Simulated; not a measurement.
# Hf3B: one candidate structure, part 4 of 4

Aim: relax Hf3B from this start, Ni3Sn (D0_19) type (P6_3/mmc, No. 194), and see where it ends.

DFT PBE, scalar-relativistic, plane waves, PAW.

**5. Variant: mp_grid.shift [0.5, 0.5, 0.5], xc pbesol, ecutwfc left out**

Contents of input.yaml:

```yaml
crystal:
  lattice:
    - [5.8674122568, 0.0, 0.0]
    - [-2.9337061284, 5.0813280689, 0.0]
    - [0.0, 0.0, 4.7324115425]
  atoms:
    - { symbol: Hf, position: [0.8265153737, 0.6530307475, 0.25] }
    - { symbol: Hf, position: [0.1734846263, 0.8265153737, 0.75] }
    - { symbol: Hf, position: [0.3469692525, 0.1734846263, 0.25] }
    - { symbol: Hf, position: [0.1734846263, 0.3469692525, 0.75] }
    - { symbol: Hf, position: [0.8265153737, 0.1734846263, 0.25] }
    - { symbol: Hf, position: [0.6530307475, 0.8265153737, 0.75] }
    - { symbol: B, position: [0.3333333333, 0.6666666667, 0.25] }
    - { symbol: B, position: [0.6666666667, 0.3333333333, 0.75] }
kpoints:
  mp_grid: { grid: [9, 9, 8], shift: [0.5, 0.5, 0.5] }
hamiltonian:
  xc: pbesol
scf:
  occupations: { method: gaussian, width: 0.1 }
output:
  forces: true
  eigenvalues: true
  stress: true
```

Run with:

```console
$ dft run input.yaml --threads 1 --pin off --max-ram 2560MiB --backend cpu --events-out ev --progress --plain --runs-dir out
```

The program printed, shortened:

```text
Warning: crystal.symmetry: narrowed to the stabiliser of the k-point mesh — unitary ops 24 → 8; excluded 16 operations that carry a point of the 9×9×8 mesh (shift [0.5, 0.5, 0.5]) off the mesh (the run samples exactly the mesh kpoints.mp_grid names, as under crystal.symmetry.detect: [...]
Warning: RAYON_NUM_THREADS=1 ignored (pool sized by the plan → 1); use --threads N
[...]
Pseudopotentials: kind: paw
Pseudopotential: Hf, paw, valence charge 26, recommended cutoff 420 eV (normal), Hf.paw
Pseudopotential: B, paw, valence charge 3, recommended cutoff 420 eV (normal), B.paw
[...]
  atom   2  Hf    -0.00344033     0.00198627     0.00000000
  atom   3  Hf    -0.00085741    -0.00141379     0.00000000
  atom   4  Hf    -0.00079567    -0.00144944     0.00000000
  atom   5  Hf     0.00344033    -0.00198627     0.00000000
  atom   6  Hf     0.00085741     0.00141379     0.00000000
  atom   7  B      0.00162366    -0.00093742     0.00000000
  atom   8  B     -0.00162366     0.00093742     0.00000000
[...]
--- Stress (GPa, compression-positive) ---
       -5.120695      -0.019077       0.000000
       -0.019077      -5.142723       0.000000
        0.000000       0.000000      -4.734230
  P = ⅓ Tr σ = -4.9992 GPa (-49.992 kbar)
--- Band table (eV; the first three rows and the last of 100) ---
[...]
```

Run time: 2.4 min. Hardware: 1 thread of an x86-64 CPU, shared host; peak memory 1.1 GiB.

| run | ending | energy change | pressure (GPa) | gap (eV) | force (eV/Å) | cycles | time |
| --- | --- | --- | --- | --- | --- | --- | --- |
| step 4 | converged | - | 0.0 | 0.00 | 0.00 | - | 6 min |
| variant | converged | not comparable | -5.0 | 0.00 | 0.00 | 9 | 2.4 min |

A change of functional puts the total energy on another scale; the pressure goes from 0.0 to -5.0 GPa. The k-point mesh changed too.

**6. Results**

This closing draws on all 4 parts. Changes of volume or cell count from the first structure of part 1.

Formation energies count from the elements, computed with the same settings in runs not shown here.

```
                          quantity                                                                       value
                              cell  a = 5.867 Å, b = 5.867 Å, c = 4.732 Å, α = 90.00°, β = 90.00°, γ = 120.00°
                       space group                                                          P6_3/mmc (No. 194)
                            volume                                                               17.64 Å³/atom
                   gap on the mesh                                                                none (metal)
formation energy from the elements                                                              +0.343 eV/atom
```

In words: The space group stayed P6_3/mmc, and from the first guess the volume went from 16.53 to 17.64 Å³/atom. The formation energy of +0.34 eV/atom is positive, so the elements lie lower than this structure; another structure of the compound can lie lower. The runs treat Hf without spin-orbit coupling.
